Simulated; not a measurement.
# Mn2S3: one candidate structure, part 4 of 4

Aim: relax Mn2S3 from this start, A-type sesquioxide type (P-3m1, No. 164), and see where it ends.

DFT PBE, scalar-relativistic, plane waves, PAW. Earlier steps stand in the parts before.

## (5) Changing settings: ecutwfc 29.4 Ry

Input file input.yaml:

```yaml
crystal:
  lattice:
    - [3.4814432977, 0.0, 0.0]
    - [-1.7407216488, 3.0150183376, 0.0]
    - [0.0, 0.0, 9.3339952389]
  atoms:
    - { symbol: Mn, position: [0.3333333333, 0.6666666667, 0.1693712978], spin: 3.85 }
    - { symbol: Mn, position: [0.6666666667, 0.3333333333, 0.8306287022], spin: 3.85 }
    - { symbol: S, position: [0.0, 0.0, 0.0] }
    - { symbol: S, position: [0.3333333333, 0.6666666667, 0.7008901671] }
    - { symbol: S, position: [0.6666666667, 0.3333333333, 0.2991098329] }
basis:
  ecutwfc: "29.4 Ry"
kpoints:
  mp_grid: { grid: [12, 12, 4] }
hamiltonian:
  xc: pbe
scf:
  occupations: { method: gaussian, width: 0.1 }
output:
  forces: true
  eigenvalues: true
  stress: true
magnetization:
  spin_polarized: true
```

Launch:

```bash
$ dft run input.yaml --threads 1 --pin off --max-ram 2560MiB --backend cpu --events-out ev --progress --plain --runs-dir out
```

The program printed:

```text
Warning: basis.ecutwfc = 400.00737781602356 eV is below the records' recommended 420 eV, and the density's cutoff is lower with it unless basis.ecutrho_ratio is high enough to keep the records' density cutoff: compare with a run at a higher cutoff
Warning: RAYON_NUM_THREADS=1 ignored (pool sized by the plan → 1); use --threads N
Engine: dft, aarch64-unknown-linux-gnu
Pseudopotentials: kind: paw
Pseudopotential: Mn, paw, valence charge 15, recommended cutoff 420 eV (normal), Mn.paw
Pseudopotential: S, paw, valence charge 6, recommended cutoff 420 eV (normal), S.paw
Functional definition: PBE
  parameter kappa = 0.804
  parameter beta = 0.06672455060314922
  exchange = pbe_x(kappa = kappa, mu = beta*pi^2/3)
  correlation = pbe_c(beta = beta)
Crystal: 5 atoms, lattice volume = 97.975 Å³
Basis set: ecut = 400.00737781602356 eV, 1783 PW (Γ), exchange–correlation on 48×48×128 points (8 copies of the dense FFT grid, shifted against one another)
Bands: 34, of which v1, the nominal top of the filled ones, is band 24 counted from 1 (23 counted from 0)
Symmetry: 12 space group operations
Space group: P-3m1 (ITA 164), of the structure as read, at distance tolerance 4.6e-5 Å
Magnetic group: BNS 164.85 (UNI 1315), of the structure as read, at distance tolerance 4.6e-5 Å
k-points: 69 of 576
Non-local potential: Mn, projectors of the file, l = 0: 3, l = 1: 2, l = 2: 3, l = 3: 1
Non-local potential: S, projectors of the file, l = 0: 2, l = 1: 2, l = 2: 2
PAW form: soft (Blöchl's): semilocal exchange-correlation on the pseudo side does not see the compensation charge
PAW one-centre angular grid: Mn, 590 points (default); XC on 64 Gauss nodes
PAW one-centre angular grid: S, 110 points (default); XC on 64 Gauss nodes
Initial density: superposition of atomic densities (chi_scale 0.1, normalization cell, long waves kept (reshape's long-wave potential 0.69 eV rms))
Starting moments: Σ|m| = 7.7 μB on 2 of 5 sites
Initial wavefunctions: pseudopotential atomic-orbital guess
Functional: x = pbe(κ = 0.804, μ = 0.2195149727645171), c = pbe(β = 0.06672455060314922)
SCF iter   1: F=—  HF=-10506.289876 eV  |F-HF|=—  |Δ(HF+E_count)|=         —  Δρ=5.12e-2 (↑5.12e-2 ↓3.59e-2)  dr2=1.42e1  dr2_m=1.68e-1  M=7.386 μB ∫|m|=7.698 μB  β_m=0.30  ethr=3.10e-3  ⟨swp⟩=6.4  Hψ=20226  notcnv=0
Mixer restart at iter 1: flushing history
preconditioner: auto → Kerker (q_TF=auto, 2.422 Å⁻¹)  [metal: Δε(μ)=0.008 eV  Ē_g=8.174 eV  σ=0.100 eV  W_gap=0.05  n_scr=24 (ndim 8)  ℏωp=21.2 eV  f_vac=0.100  D(μ)=5.21/eV (n_scr^D=50)]
spin=Collinear: Kerker preconditioning applied to the charge; magnetization (m = ρ↑ − ρ↓) channel mixes plain (no charge-response kernel on spin).
SCF iter   2: F=—  HF=-10506.811732 eV  |F-HF|=—  |Δ(HF+E_count)|=   5.22e-1  Δρ=2.11e-2 (↑2.11e-2 ↓1.88e-2)  dr2=5.37e0  dr2_m=5.57e-2  M=7.460 μB ∫|m|=7.743 μB  β_m=0.41  ethr=3.10e-3  ⟨swp⟩=3.3  Hψ=9762  notcnv=0  defer=378
SCF iter   3: F=—  HF=-10506.772371 eV  |F-HF|=—  |Δ(HF+E_count)|=   3.94e-2  Δρ=9.47e-3 (↑9.21e-3 ↓9.47e-3)  dr2=2.14e0  dr2_m=1.07e-2  M=7.545 μB ∫|m|=7.798 μB  β_m=0.54  ethr=3.10e-3  ⟨swp⟩=2.7  Hψ=7080  notcnv=0  defer=377
SCF iter   4: F=—  HF=-10506.348998 eV  |F-HF|=—  |Δ(HF+E_count)|=   4.23e-1  Δρ=7.30e-3 (↑6.62e-3 ↓7.30e-3)  dr2=3.80e-1  dr2_m=3.25e-3  M=7.740 μB ∫|m|=7.949 μB  β_m=0.77  ethr=3.10e-3  ⟨swp⟩=2.9  Hψ=7433  notcnv=0  defer=375
SCF iter   5: F=—  HF=-10506.405981 eV  |F-HF|=—  |Δ(HF+E_count)|=   5.70e-2  Δρ=6.24e-3 (↑6.24e-3 ↓1.91e-3)  dr2=1.02e-1  dr2_m=7.71e-3  M=7.849 μB ∫|m|=8.059 μB  β_m=0.88  ethr=7.91e-4  ⟨swp⟩=2.6  Hψ=8687  notcnv=0  defer=367
SCF iter   6: F=—  HF=-10506.409784 eV  |F-HF|=—  |Δ(HF+E_count)|=   3.80e-3  Δρ=3.24e-3 (↑1.42e-3 ↓3.24e-3)  dr2=3.93e-2  dr2_m=1.19e-3  M=7.840 μB ∫|m|=8.052 μB  β_m=0.93  ethr=2.13e-4  ⟨swp⟩=2.2  Hψ=6445  notcnv=0  defer=364
SCF iter   7: F=—  HF=-10506.411678 eV  |F-HF|=—  |Δ(HF+E_count)|=   1.89e-3  Δρ=1.43e-3 (↑6.28e-4 ↓1.43e-3)  dr2=8.48e-3  dr2_m=2.58e-4  M=7.840 μB ∫|m|=8.047 μB  β_m=0.96  ethr=8.18e-5  ⟨swp⟩=1.0  Hψ=4699  notcnv=0  defer=364
SCF iter   8: F=—  HF=-10506.414119 eV  |F-HF|=—  |Δ(HF+E_count)|=   2.44e-3  Δρ=2.65e-4 (↑2.56e-4 ↓2.65e-4)  dr2=2.50e-4  dr2_m=1.59e-6  M=7.837 μB ∫|m|=8.041 μB  β_m=0.96  ethr=1.77e-5  ⟨swp⟩=2.0  Hψ=6552  notcnv=0  defer=364
SCF iter   9: F=—  HF=-10506.414254 eV  |F-HF|=—  |Δ(HF+E_count)|=   1.34e-4  Δρ=9.16e-5 (↑6.35e-5 ↓9.16e-5)  dr2=3.43e-5  dr2_m=1.99e-6  M=7.838 μB ∫|m|=8.041 μB  β_m=0.98  ethr=5.22e-7  ⟨swp⟩=2.0  Hψ=6467  notcnv=0  defer=364
SCF iter  10: F=—  HF=-10506.414284 eV  |F-HF|=—  |Δ(HF+E_count)|=   3.01e-5  Δρ=4.63e-5 (↑3.61e-5 ↓4.63e-5)  dr2=8.34e-6  dr2_m=5.87e-8  M=7.837 μB ∫|m|=8.041 μB  β_m=0.99  ethr=7.15e-8  ⟨swp⟩=2.1  Hψ=6664  notcnv=0  defer=364
SCF iter  11: F=—  HF=-10506.414286 eV  |F-HF|=—  |Δ(HF+E_count)|=   2.16e-6  Δρ=8.01e-6 (↑8.01e-6 ↓5.92e-6)  dr2=2.54e-7  dr2_m=3.88e-9  M=7.837 μB ∫|m|=8.041 μB  β_m=1.00  ethr=1.74e-8  ⟨swp⟩=2.1  Hψ=6501  notcnv=0  defer=364
SCF iter  12: F=—  HF=-10506.414286 eV  |F-HF|=—  |Δ(HF+E_count)|=   6.05e-8  Δρ=2.77e-6 (↑2.77e-6 ↓1.39e-6)  dr2=1.65e-8  dr2_m=2.04e-9  M=7.837 μB ∫|m|=8.041 μB  β_m=1.00  ethr=5.29e-10  ⟨swp⟩=2.0  Hψ=6707  notcnv=0  defer=364
SCF iter  13: F=-10506.414286 eV  HF=-10506.414286 eV  |F-HF|=5.93e-9  |Δ(HF+E_count)|=   1.15e-8  Δρ=1.46e-6 (↑1.21e-6 ↓1.46e-6)  dr2=8.60e-9  dr2_m=3.84e-11  M=7.837 μB ∫|m|=8.041 μB  ethr=3.43e-11  ⟨swp⟩=9.4  Hψ=20734  notcnv=0
SCF 1 converged in 13 iterations: F = -10506.414286 eV  dr2 = 8.60e-9
SCF converged after 13 iterations
Magnetization: 7.8373 μB (27.9186 up, 20.0814 down)
Absolute magnetization: 8.0406 μB (∫|ρ↑−ρ↓|, with the PAW one-centre terms)
Spin contamination: 0.2063 ħ² per cell (⟨S²⟩ above its minimum at these occupations)
Per-site moments (μB) at R_I (Å): [(3.5026984323234, 0.9679801823521236), (3.5026984323234, 0.9679801823521236), (0.01901060506139713, 1.0548576254755293), (-0.0053038922277098, 0.9679801823521236), (-0.005303892227709905, 0.9679801823521236)]
Free energy (F): -10506.414286 eV
Harris-Foulkes:  -10506.414286 eV  (|F-HF|=5.93e-9)
Internal energy: -10506.400841 eV  (E = F + TS)
E sigma→0 (E₀):  -10506.407563 eV
Entropy (-TS):   -0.013445 eV (-2.689 meV/atom)
Fermi energy:    7.804759 eV
--- Per-component energies (eV) ---
  E_band       = -696.780136
  E_kinetic    = 919.563707
  E_local      = -7347.961402  (includes V_loc(G=0)·N_el)
  E_nonlocal   = 579.035973
  E_hartree    = 3160.036210
  E_xc         = -515.176003
  E_vxc        = -548.584717  (∫ρ·V_xc dr)
  E_paw        = -4406.143473  (= ΣΔE_a)
  E_vpaw       = -618.897010  (= ΣTr[D̂ρ^β])
  E_aug_tail   = -0.000015  (compensation charges beyond the density's cutoff)
  E_ewald      = -2895.755839
  E_smearing   = -0.013445  (= −TS)
  E_closure    = 0.000000  (closes the sum)
  Σ components = -10506.414286   (vs F -10506.414286, Δ=0.00e0)
--- Forces (eV/Å), atoms counted from 1 ---
  atom   1  Mn    -0.00000000    -0.00000000    -0.00045116
  atom   2  Mn     0.00000000     0.00000000     0.00045116
  atom   3  S      0.00000000     0.00000000     0.00000000
  atom   4  S      0.00000000     0.00000000     0.00011297
  atom   5  S     -0.00000000    -0.00000000    -0.00011297
  max |Σ_I F_I| component: 6.94e-18 eV/Å
--- Stress (GPa, compression-positive) ---
       -0.009289      -0.000000       0.000000
       -0.000000      -0.009289      -0.000000
        0.000000      -0.000000       0.002474
  P = ⅓ Tr σ = -0.0054 GPa (-0.054 kbar)
--- Band table (eV; the first three rows and the last of 138) ---
  k-point 0 ↑: bands = ["-74.1234", "-74.1232", "-42.8611", "-42.8574", "-42.8463", "-42.8463", "-42.8459", "-42.8459", "-7.0321", "-5.7218", "-5.2024", "1.5480", "3.0268", "3.0268", "3.0418", "3.5511", "3.5511", "4.5603", "4.5603", "4.7379", "4.7379", "5.0041", "5.8022", "6.6060", "6.6060", "6.9659", "8.4246", "8.4246", "9.0441", "9.0441", "11.8981", "12.6294", "13.8098", "14.8286"]
  k-point 1 ↑: bands = ["-74.1234", "-74.1232", "-42.8611", "-42.8574", "-42.8463", "-42.8463", "-42.8459", "-42.8459", "-7.0272", "-5.7583", "-5.1653", "1.4570", "3.0259", "3.0259", "3.1858", "3.5525", "3.5525", "4.5606", "4.5606", "4.7378", "4.7378", "4.9932", "5.9120", "6.6013", "6.6013", "6.7225", "8.4383", "8.4383", "9.0346", "9.0346", "12.0575", "12.7904", "13.8199", "14.8106"]
  k-point 2 ↑: bands = ["-74.1234", "-74.1232", "-42.8611", "-42.8574", "-42.8463", "-42.8463", "-42.8459", "-42.8459", "-7.0223", "-5.7910", "-5.1320", "1.3774", "3.0250", "3.0250", "3.3214", "3.5539", "3.5539", "4.5609", "4.5609", "4.7378", "4.7378", "4.9813", "6.2424", "6.2623", "6.5967", "6.5967", "8.4524", "8.4524", "9.0247", "9.0247", "12.1533", "13.1774", "13.7236", "14.7685"]
  k-point 68 ↓: bands = ["-70.1036", "-70.1036", "-38.9258", "-38.9258", "-38.9252", "-38.9239", "-38.9066", "-38.9066", "-5.3309", "-4.5387", "-4.5387", "2.2784", "2.2784", "2.7505", "3.4872", "4.0243", "4.0243", "4.0723", "5.3550", "5.3550", "8.2111", "8.5645", "8.5645", "8.7681", "8.7681", "8.9194", "9.4895", "9.4895", "9.7155", "10.2343", "14.3430", "14.3430", "14.8671", "15.5258"]
```

Wall time 27 s (1 thread of Arm Neoverse V2, shared host); peak memory 0.58 GiB.

| run | ending | energy change | pressure (GPa) | gap (eV) | abs. moment (μB) | force (eV/Å) | cycles | time |
| --- | --- | --- | --- | --- | --- | --- | --- | --- |
| step 4 | converged | 0 | 0.0 | 0.00 | 8.04 | 0.00 | - | 56 s |
| variant | converged | +0.2 meV/atom | 0.0 | 0.00 | 8.04 | 0.00 | 13 | 27 s |

Changing the cutoff hardly moves the energy: +0.2 meV/atom.

## (6) Results

The summary covers parts 1 to 4. Changes of volume or cell count from the first structure of part 1.

Formation energies count from the elements, computed with the same settings in runs not shown here.

| quantity | value |
| --- | --- |
| cell | a = 3.481 Å, b = 3.481 Å, c = 9.334 Å, α = 90.00°, β = 90.00°, γ = 120.00° |
| space group | P-3m1 (No. 164) |
| volume | 19.60 Å³/atom |
| gap on the mesh | none (metal) |
| formation energy from the elements | -0.502 eV/atom |
| largest moment | 3.50 μB |

The space group stayed P-3m1, and from the first guess the volume went from 17.85 to 19.60 Å³/atom. With -0.50 eV/atom it lies under the elements, which doesn't yet make it stable against other compounds of them. Layers here are held mostly by dispersion, which this level lacks, so their spacing and the stiffness across them are unreliable there.
